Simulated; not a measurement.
# B4Ru: the cost of one run

Method: DFT PBE, scalar-relativistic, plane waves, PAW.

### Step 1. The starting structure

Symmetry: I-43m, No. 217, cubic system. The conventional cell has a = 4.733 Å, b = 4.733 Å, c = 4.733 Å, α = 90.00°, β = 90.00°, γ = 90.00°. Around B (site symmetry 3m) lie 1 Ru at 1.40 Å. Around Ru (site symmetry -43m) lie 4 B at 1.40 Å.

Structure file:

```cif
data_structure
_symmetry_space_group_name_H-M 'I-43m'
_symmetry_Int_Tables_number 217
_cell_length_a 4.7328
_cell_length_b 4.7328
_cell_length_c 4.7328
_cell_angle_alpha 90.000
_cell_angle_beta 90.000
_cell_angle_gamma 90.000
_cell_volume 106.01
loop_
_atom_site_label
_atom_site_type_symbol
_atom_site_symmetry_multiplicity
_atom_site_Wyckoff_symbol
_atom_site_fract_x
_atom_site_fract_y
_atom_site_fract_z
_atom_site_occupancy
B1 B 8 c 0.32875 0.67125 0.32875 1
Ru1 Ru 2 a 0.00000 0.00000 0.00000 1
```

The cell is invented: species swapped into a database cell of SiF4 (I-43m, No. 217), with Ru on the Si sites and B on the F sites. Its size is a rough estimate.

### Step 2. A first look at the guess

input.yaml

```yaml
crystal:
  lattice:
    - [-2.36638461, 2.36638461, 2.36638461]
    - [2.36638461, -2.36638461, 2.36638461]
    - [2.36638461, 2.36638461, -2.36638461]
  atoms:
    - { symbol: B, position: [0.0, 0.65750057, 0.0] }
    - { symbol: B, position: [0.34249943, 0.34249943, 0.34249943] }
    - { symbol: B, position: [0.0, 0.0, 0.65750057] }
    - { symbol: B, position: [0.65750057, 0.0, 0.0] }
    - { symbol: Ru, position: [0.0, 0.0, 0.0] }
basis:
  ecutwfc: 420
kpoints:
  mp_grid: { grid: [6, 6, 6] }
hamiltonian:
  xc: pbe
scf:
  occupations: { method: gaussian, width: 0.1 }
  lower_state_search: "off"
output:
  forces: true
  stress: true
  eigenvalues: true
```

Command:

```bash
$ dft run input.yaml --threads 1 --pin off --max-ram 2560MiB --backend cpu --events-out ev --progress --plain --runs-dir out
```

**Question.** How long does this run take on 1 thread of Intel Xeon at 2.50GHz (Skylake/Cascade Lake), shared host, and how much memory does it need?

About 5 s, with a peak of 0.33 GiB.
